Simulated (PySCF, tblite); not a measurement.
# C5H7BF2O2: geometry, infrared bands and NMR shifts

Aim: predict the infrared bands and NMR shifts of C5H7BF2O2 (`C/C(=C/B(F)F)COC=O`).

Programs: tblite 0.8.0 and PySCF 2.14.0, with density-fitted response routines of our own. Each step states its level of theory. These are calculated values for one molecule in the gas phase, unless marked as measured. Atoms are numbered from 0 throughout.

**1. The starting structure**

17 atoms, charge 0, multiplicity 1; geometry from: force field or distance geometry start.

Bonds of the start (Å): C0–C1 1.49, C1–C2 1.34, C2–B3 1.57, B3–F4 1.47, B3–F5 1.45, C1–C6 1.46, C6–O7 1.39, O7–C8 1.37, C8–O9 1.24, C0–H10 1.14, C0–H11 1.11, C0–H12 1.10, C2–H13 1.10, C6–H14 1.13, C6–H15 1.13, C8–H16 1.10.

**2. Optimising the geometry with GFN2-xTB**

Job settings and geometry (Å):

```
{"job": {"kind": "relax", "xc": "GFN2-xTB", "basis": "xTB"}, "charge": 0, "multiplicity": 1}
C      0.240900    -1.715500    -0.287500
C     -0.319500    -0.381700     0.086800
C     -1.622400    -0.219400    -0.158100
B     -2.372400     1.120900     0.166700
F     -3.826300     0.994600     0.324400
F     -1.969200     2.269400    -0.616700
C      0.391100     0.727100     0.710200
O      1.472800     1.292500     0.035200
C      2.630600     0.630400    -0.286500
O      2.897200    -0.552100    -0.010900
H     -0.613000    -2.453700    -0.463300
H      0.803500    -2.173400     0.547600
H      0.776400    -1.688300    -1.243400
H     -2.214200    -1.023500    -0.623900
H      0.665200     0.420600     1.764500
H     -0.346600     1.567900     0.878400
H      3.398900     1.196200    -0.833500
```

Run with:

```console
$ OMP_NUM_THREADS=1 python probes_run.py task.json out
```

This one command runs all jobs of the session in turn.

Output:

```text
step      E/eV     max force
  0    -901.15296    4.338
  1    -901.90387    4.155
  2    -902.23003    2.603
  3    -902.41835    1.205
  4    -902.52372    0.639
  5    -902.58704    0.859
  6    -902.62323    0.646
  7    -902.64883    0.419
  8    -902.66933    0.387
  9    -902.68714    0.366
 10    -902.69943    0.262
 11    -902.71111    0.274
 12    -902.72512    0.298
 13    -902.74333    0.407
 14    -902.76330    0.368
 15    -902.77902    0.249
 16    -902.78820    0.209
 17    -902.79589    0.224
 18    -902.80447    0.269
 19    -902.81183    0.209
 20    -902.81742    0.155
 21    -902.82153    0.160
 22    -902.82549    0.165
 23    -902.83017    0.158
 24    -902.83590    0.194
 25    -902.84341    0.194
 26    -902.85324    0.265
 27    -902.86418    0.310
 28    -902.87249    0.399
 29    -902.87186    0.767
 30    -902.88281    0.210
 31    -902.88678    0.256
 32    -902.89332    0.391
 33    -902.89684    0.240
 34    -902.90072    0.273
 35    -902.90404    0.160
 36    -902.90641    0.202
 37    -902.90879    0.109
 38    -902.91112    0.127
 39    -902.91298    0.129
 40    -902.91522    0.128
 41    -902.91702    0.116
 42    -902.91897    0.180
 43    -902.91947    0.304
 44    -902.92316    0.161
 45    -902.92527    0.159
 46    -902.92835    0.100
 47    -902.92923    0.087
 48    -902.93066    0.076
 49    -902.93170    0.085
 50    -902.93266    0.077
 51    -902.93372    0.101
 52    -902.93501    0.113
 53    -902.93667    0.122
 54    -902.93863    0.105
 55    -902.93963    0.069
 56    -902.94078    0.062
 57    -902.94162    0.074
 58    -902.94243    0.106
 59    -902.94311    0.100
 60    -902.94357    0.049
 61    -902.94385    0.042
 62    -902.94401    0.032
 63    -902.94419    0.034
 64    -902.94433    0.030
 65    -902.94451    0.036
 66    -902.94465    0.042
 67    -902.94481    0.038
 68    -902.94498    0.031
 69    -902.94514    0.029
 70    -902.94528    0.028
 71    -902.94540    0.029
 72    -902.94553    0.030
 73    -902.94570    0.037
 74    -902.94589    0.035
 75    -902.94609    0.039
 76    -902.94630    0.056
 77    -902.94655    0.063
 78    -902.94687    0.054
 79    -902.94725    0.042
 80    -902.94762    0.055
 81    -902.94796    0.072
 82    -902.94828    0.076
 83    -902.94862    0.067
 84    -902.94893    0.055
 85    -902.94916    0.045
 86    -902.94937    0.045
 87    -902.94961    0.046
 88    -902.94992    0.039
 89    -902.95030    0.047
 90    -902.95071    0.052
 91    -902.95114    0.066
 92    -902.95152    0.060
 93    -902.95185    0.058
 94    -902.95213    0.030
 95    -902.95234    0.033
 96    -902.95253    0.049
 97    -902.95270    0.064
 98    -902.95286    0.069
 99    -902.95304    0.067
100    -902.95329    0.065
101    -902.95364    0.053
102    -902.95412    0.057
103    -902.95465    0.053
104    -902.95511    0.100
105    -902.95557    0.051
106    -902.95588    0.027
107    -902.95602    0.030
108    -902.95612    0.022
109    -902.95622    0.027
110    -902.95637    0.028
111    -902.95651    0.025
112    -902.95662    0.035
113    -902.95670    0.038
114    -902.95680    0.041
115    -902.95694    0.038
116    -902.95715    0.040
117    -902.95748    0.060
118    -902.95795    0.063
119    -902.95852    0.058
120    -902.95904    0.057
121    -902.95948    0.061
122    -902.95992    0.101
123    -902.96065    0.130
124    -902.96188    0.121
125    -902.96345    0.091
126    -902.96402    0.066
127    -902.96466    0.066
128    -902.96516    0.104
129    -902.96530    0.135
130    -902.96600    0.050
131    -902.96640    0.036
132    -902.96681    0.040
133    -902.96693    0.028
134    -902.96704    0.026
135    -902.96712    0.023
136    -902.96716    0.016
137    -902.96719    0.011
138    -902.96721    0.014
139    -902.96723    0.016
140    -902.96726    0.015
141    -902.96730    0.028
142    -902.96736    0.029
143    -902.96742    0.034
144    -902.96749    0.030
145    -902.96759    0.030
146    -902.96774    0.045
147    -902.96793    0.040
148    -902.96817    0.042
149    -902.96841    0.048
150    -902.96859    0.098
151    -902.96881    0.051
152    -902.96902    0.040
153    -902.96926    0.035
154    -902.96939    0.031
155    -902.96955    0.048
156    -902.96970    0.064
157    -902.96979    0.024
158    -902.96985    0.025
159    -902.96987    0.013
160    -902.96989    0.017
161    -902.96991    0.013
162    -902.96992    0.016
163    -902.96993    0.008
```

Step by step: (not every step is listed)

```tsv
step	energy from step 0 (eV)	largest force (eV/Å)
0	0.0000	4.3384
1	-0.7509	4.1550
2	-1.0771	2.6032
3	-1.2654	1.2052
4	-1.3708	0.6390
5	-1.4341	0.8588
6	-1.4703	0.6463
7	-1.4959	0.4193
8	-1.5164	0.3871
23	-1.6772	0.1584
38	-1.7582	0.1274
53	-1.7837	0.1222
68	-1.7920	0.0311
83	-1.7957	0.0666
98	-1.7999	0.0690
113	-1.8037	0.0382
128	-1.8122	0.1042
143	-1.8145	0.0345
158	-1.8169	0.0252
159	-1.8169	0.0132
160	-1.8169	0.0166
161	-1.8170	0.0128
162	-1.8170	0.0161
163	-1.8170	0.0084
```

Close pairs (by a distance rule), those that changed most:

```tsv
bond	before (Å)	after (Å)	change (Å)
B3–F4	1.468	1.321	-0.147
B3–F5	1.448	1.325	-0.122
C0–H10	1.142	1.086	-0.057
O7–C8	1.372	1.320	-0.052
C1–C6	1.457	1.506	+0.049
C8–O9	1.243	1.195	-0.048
C6–H15	1.131	1.090	-0.041
C6–O7	1.395	1.431	+0.036
```

The next job starts from the end point, and lists it.

**3. Harmonic vibrations with GFN2-xTB**

Job settings and geometry (Å):

```
{"job": {"kind": "ir", "xc": "GFN2-xTB", "basis": "xTB"}, "charge": 0, "multiplicity": 1}
C      0.231767    -1.594532    -0.524637
C     -0.463155    -0.330269    -0.145206
C     -1.800565    -0.234650    -0.077611
B     -2.656337     0.987170     0.300547
F     -3.976133     0.926192     0.304182
F     -2.186933     2.176998     0.647784
C      0.442996     0.820311     0.204156
O      1.670363     0.795349    -0.531103
C      2.749637     0.367528     0.096926
O      2.819031    -0.022384     1.224800
H     -0.476209    -2.406472    -0.659255
H      0.952316    -1.867797     0.246105
H      0.784065    -1.448884    -1.453141
H     -2.359710    -1.131958    -0.312214
H      0.681583     0.767017     1.275637
H     -0.026591     1.779489    -0.012575
H      3.606879     0.428922    -0.594303
```

Output:

```text
mode    cm-1     km/mol
  1      20.2      2.83
  2      40.8      3.08
  3      58.1      1.67
  4     122.4      0.54
  5     137.9      0.20
  6     180.8      3.20
  7     211.0      3.44
  8     238.7      4.11
  9     320.1     17.54
 10     327.1      0.81
 11     375.0     32.86
 12     424.7      8.87
 13     511.4     21.97
 14     538.7     56.90
 15     574.7     21.69
 16     725.3     19.79
 17     779.4      3.08
 18     846.5     26.36
 19     881.2     23.66
 20     940.5      7.09
 21     952.7     11.53
 22     989.1     34.02
 23    1024.8      6.05
 24    1042.8     44.09
 25    1154.7    294.21
 26    1159.9      6.80
 27    1223.0     60.61
 28    1255.6    331.75
 29    1272.8    339.51
 30    1312.1     29.62
 31    1344.0    156.54
 32    1349.6     24.72
 33    1387.6     27.75
 34    1401.2      8.63
 35    1461.2     11.27
 36    1468.3     34.22
 37    1655.9    263.86
 38    1786.8    486.40
 39    2835.8     91.10
 40    2900.5      6.93
 41    3003.0      7.57
 42    3013.6      0.77
 43    3018.2      5.57
 44    3060.0      0.23
 45    3065.0     39.42
```

Which atoms move in the most intense modes:

```tsv
cm⁻¹	km/mol	atoms
1155	294.2	O7 32 %, C8 25 %
1223	60.6	H14 51 %, H15 23 %, O7 14 %
1256	331.8	B3 55 %, C1 13 %, F4 12 %
1273	339.5	B3 58 %, H13 11 %, F5 10 %
1344	156.5	H13 34 %, C1 21 %, B3 15 %, C2 12 %
1656	263.9	C1 53 %, C2 42 %
1787	486.4	C8 59 %, O9 38 %
2836	91.1	H16 93 %
```

**4. Shielding tensors: PBE0/pcSseg-1**

Same as in step 3 but for these lines:

```diff
@@ -1,2 +1,2 @@
-{"job": {"kind": "ir", "xc": "GFN2-xTB", "basis": "xTB"}, "charge": 0, "multiplicity": 1}
+{"job": {"kind": "nmr", "xc": "PBE0", "basis": "pcSseg-1"}, "charge": 0, "multiplicity": 1}
 C      0.231767    -1.594532    -0.524637
```

Method: GIAO PBE0/pcSseg-1 NMR shielding, non-relativistic, gas phase.

Output:

```text
coarse grid: 15200 points
cycle   1  E = -568.8987618233  dE =  1.543e+00  |g| = 1.042e+00  |ddm| = 3.729e+00
cycle   2  E = -568.5425884691  dE =  3.562e-01  |g| = 1.755e+00  |ddm| = 1.627e+00
cycle   3  E = -569.0733505145  dE = -5.308e-01  |g| = 3.270e-01  |ddm| = 1.174e+00
cycle   4  E = -569.0924903614  dE = -1.914e-02  |g| = 8.127e-02  |ddm| = 2.389e-01
cycle   5  E = -569.0934539632  dE = -9.636e-04  |g| = 2.608e-02  |ddm| = 5.406e-02
cycle   6  E = -569.0935937517  dE = -1.398e-04  |g| = 5.811e-03  |ddm| = 2.060e-02
cycle   7  E = -569.0935998244  dE = -6.073e-06  |g| = 1.607e-03  |ddm| = 4.937e-03
final grid: 150480 points
cycle   8  E = -569.1823853775  dE = -5.905e-05  |g| = 1.383e-02  |ddm| = 3.484e-02
cycle   9  E = -569.1823429260  dE =  4.245e-05  |g| = 2.082e-02  |ddm| = 1.913e-02
cycle  10  E = -569.1824182224  dE = -7.530e-05  |g| = 2.786e-03  |ddm| = 1.186e-02
cycle  11  E = -569.1824196177  dE = -1.395e-06  |g| = 5.710e-04  |ddm| = 1.882e-03
cycle  12  E = -569.1824196703  dE = -5.267e-08  |g| = 1.801e-04  |ddm| = 4.527e-04
cycle  13  E = -569.1824196769  dE = -6.607e-09  |g| = 2.842e-05  |ddm| = 1.409e-04
cycle  14  E = -569.1824196771  dE = -1.653e-10  |g| = 7.469e-06  |ddm| = 2.727e-05
converged SCF energy = -569.1824196771

GIAO shielding tensors (ppm)
atom      isotropic    diamagn.    paramagn.     s11        s22        s33       span
  0 C      159.941     249.265     -89.324    145.220    150.918    183.685     38.465
  1 C        3.857     263.776    -259.920   -121.516    -16.883    149.968    271.483
  2 C       70.907     255.129    -184.222    -25.736     83.638    154.819    180.556
  3 B       77.514     194.228    -116.714     63.439     80.881     88.222     24.783
  4 F      248.427     465.165    -216.738     97.576    294.735    352.969    255.393
  5 F      256.314     472.180    -215.866    109.043    286.449    373.450    264.407
  6 C      120.413     250.030    -129.618     83.653    129.000    148.584     64.931
  7 O      124.716     399.767    -275.051    -51.985    188.015    238.118    290.103
  8 C       20.514     245.258    -224.744    -84.509     68.063     77.989    162.497
  9 O      -98.686     402.449    -501.135   -387.611   -220.039    311.591    699.203
 10 H       29.824      31.019      -1.195     25.731     28.737     35.004      9.273
 11 H       29.618      31.288      -1.669     25.081     29.964     33.810      8.729
 12 H       29.356      30.839      -1.483     24.937     29.216     33.913      8.976
 13 H       26.072      32.425      -6.353     23.729     24.370     30.116      6.387
 14 H       25.555      32.691      -7.137     21.297     27.311     28.056      6.759
 15 H       26.566      32.321      -5.755     19.953     26.807     32.938     12.985
 16 H       23.447      25.440      -1.992     19.315     23.365     27.662      8.348
```

Run time: 42 s. Hardware: 1 thread of Arm Neoverse V1, shared host; peak memory 0.91 GiB.

Shifts follow as δ = σ(reference) − σ, with reference shieldings (ppm) from runs at the same level and on the same kind of geometry: ¹H TMS 31.72, ¹³C TMS 186.9, ¹⁹F CFCl3 170.9, ¹⁷O H2O 336.1, ¹¹B BF3·OEt2 100.1. The references are single molecules in the gas phase, so shifts against H2O, NH3, PH3, H3PO4 or CFCl3 are not on the usual liquid scales and can be off by tens of ppm. Atoms listed in one row are averaged.

```tsv
atoms	environment	σ (ppm)	δ (ppm)	δ scaled to CDCl3
C1	fully substituted alkene carbon	3.9	183.1	176.8
C8	ester carbonyl carbon	20.5	166.4	160.5
C2	alkene CH	70.9	116.0	111.3
C6	allylic sp3 CH2 bonded to O	120.4	66.5	63.0
C0	allylic methyl carbon	159.9	27.0	24.4
H16	hydrogen on an ester carbonyl carbon	23.45	8.27	7.90
H14, H15	hydrogen on an allylic sp3 CH2 bonded to O	26.06	5.66	5.44
H13	hydrogen on an alkene CH	26.07	5.65	5.43
H10, H11, H12	hydrogen on an allylic methyl carbon	29.60	2.12	2.10
B3	boron bonded to C, 2 F	77.5	22.6	–
F4, F5	fluorine bonded to B	252.4	-81.4	–
O9	ester carbonyl oxygen	-98.7	434.8	–
O7	ester alkoxy oxygen	124.7	211.4	–
```

The scaled column applies a straight-line fit of computed shieldings to shifts measured in CDCl3, and one for carbons that bear F (root-mean-square error 0.16 ppm for H, 1.9 ppm for C).

Charges from the same density, by scheme (e):

```tsv
atoms	Mulliken	IAO	Hirshfeld	ESP fit
C0	-0.15	-0.43	-0.12	-0.52
C1	-0.40	0.10	0.05	0.38
C2	-0.27	-0.38	-0.15	-0.78
B3	0.75	0.70	0.30	0.86
F4, F5	-0.29	-0.32	-0.14	-0.33
C6	0.13	-0.09	0.01	0.04
O7	-0.45	-0.33	-0.09	-0.41
C8	0.42	0.40	0.18	0.58
O9	-0.41	-0.45	-0.25	-0.50
```

Mayer bond orders: C0–C1 1.07, C1–C2 1.82, C2–B3 1.02, B3–F4 1.11, B3–F5 1.07, C1–C6 1.02, C6–O7 0.83, O7–C8 1.14, C8–O9 1.94.

Orbitals, density, ELF and potential are computed afterwards from the orbital file.

Frontier orbitals at PBE0/pcSseg-1, with the share of their density that lies nearest to each atom:

```tsv
orbital	energy (eV)	lies on
HOMO	-8.07	C2 40 %; C1 23 %
LUMO	-1.55	C1 33 %; B3 23 %; C2 16 %
```

ELF in a plane through or near 10 of the atoms.

Ten even steps from ' ' (0.00) to '@' (1.00):
```
                                                        
                                                        
                                                        
                                                        
                            ..    ::==++==..            
                          --##  ..**%%%%##::            
              ::--....  ::##@@++..##**++##              
          ::==**==++==--==--%%++  --**##::--****..      
        ..==**++++++**++..%%++::  ::::%%::##%%%%::      
          --++**::++==--==##%%++==##@@..==**==%%::      
            ..--==::    ..****::**--++**..##%%**..      
                      ::==%%**++**--%%++  ..::::        
                    ::**::--##--==@@@@@@--              
                    ::**::..%%--  @@@@@@##              
                      ::++@@@@@@  ..####..              
                        ++@@@@@@..                      
                        ..##@@%%                        
                                                        
                                                        
                                                        
```
The map spans 13.3 Å across and 10.3 Å up, centred on the molecule. Atoms in the plane (x, y in Å): C0 (-0.5, -1.6), C1 (0.4, -0.4), C2 (1.8, -0.5), B3 (2.8, 0.7), F4 (4.1, 0.4), F5 (2.5, 2.0), C6 (-0.3, 0.9), C8 (-2.7, 0.7), H10 (0.1, -2.5), H13 (2.2, -1.5).

log10 of the density (e/Å³) in the same plane.

Values, 10 rows by 14 columns:
```
-4.0 -4.0 -4.0 -4.0 -4.0 -4.0 -4.0 -4.0 -4.0 -4.0 -4.0 -4.0 -4.0 -4.0
-4.0 -4.0 -4.0 -4.0 -4.0 -4.0 -4.0 -4.0 -4.0 -3.8 -4.0 -4.0 -4.0 -4.0
-4.0 -4.0 -4.0 -3.2 -2.8 -2.9 -2.4 -2.1 -1.8 -0.8 -1.1 -2.9 -4.0 -4.0
-4.0 -4.0 -2.8 -1.7 -1.0 -1.1 -0.7 -0.4 -0.9  1.0  0.0 -1.5 -2.6 -4.0
-4.0 -3.8 -2.0 -0.5  1.7  0.1  0.2  0.0 -1.1 -0.2  0.1  0.6 -1.2 -3.9
-4.0 -4.0 -2.6 -1.4 -0.8 -1.0 -0.6  1.2  0.3  0.3 -0.6  0.0 -1.5 -4.0
-4.0 -4.0 -3.8 -2.9 -2.3 -0.9  0.3  0.0 -0.4  0.3 -1.3 -2.3 -3.5 -4.0
-4.0 -4.0 -4.0 -4.0 -2.9 -1.5 -0.4  0.1 -1.5 -1.5 -2.3 -3.9 -4.0 -4.0
-4.0 -4.0 -4.0 -4.0 -4.0 -2.8 -1.9 -1.4 -2.5 -3.4 -4.0 -4.0 -4.0 -4.0
-4.0 -4.0 -4.0 -4.0 -4.0 -4.0 -3.6 -3.5 -4.0 -4.0 -4.0 -4.0 -4.0 -4.0
```
The map spans 13.3 Å across and 10.3 Å up, centred on the molecule. Atoms in the plane (x, y in Å): C0 (-0.5, -1.6), C1 (0.4, -0.4), C2 (1.8, -0.5), B3 (2.8, 0.7), F4 (4.1, 0.4), F5 (2.5, 2.0), C6 (-0.3, 0.9), C8 (-2.7, 0.7), H10 (0.1, -2.5), H13 (2.2, -1.5).

On the surface of density 0.002 e/bohr³ the electrostatic potential runs from -1.37 V near O9 to 1.37 V near B3.

**5. Summary of results**

| quantity | value |
| --- | --- |
| strongest single infrared mode (GFN2-xTB) | 1787 cm⁻¹, 486 km/mol |
| zero-point energy (GFN2-xTB) | 74.9 kcal/mol |
| ¹³C shifts against TMS (PBE0/pcSseg-1) | 183.1, 166.4, 116.0, 66.5, 27.0 ppm |
| ¹H shifts against TMS (PBE0/pcSseg-1, means over atoms taken as alike) | 8.27, 5.66, 5.65, 2.12 ppm |
| ¹¹B shifts against BF3·OEt2 (PBE0/pcSseg-1) | 22.6 ppm |
| ¹⁹F shifts against CFCl3 (PBE0/pcSseg-1, means over atoms taken as alike) | -81.4 ppm |
| ¹⁷O shifts against H2O (PBE0/pcSseg-1) | 434.8, 211.4 ppm |
| surface potential, least and greatest | -1.37 V and 1.37 V |

In words: Relaxing lowered the energy by 1.817 eV in 163 steps; the close pair that moved most is B3–F4, from 1.468 to 1.321 Å. No mode is imaginary among the 45: a minimum at this level. The strongest single mode, at 1787 cm⁻¹, moves mainly C8 and O9. GFN2-xTB is a fitted tight-binding method: band positions and strengths are rough. Its intensities can rank the bands wrongly. At PBE0/pcSseg-1: Shielding is most anisotropic at O9 (span 699 ppm, paramagnetic term -501 ppm). At PBE0/pcSseg-1, counted by nearest atom on the grid, the HOMO lies on C2 40 %; C1 23 %, the LUMO on C1 33 %; B3 23 %.
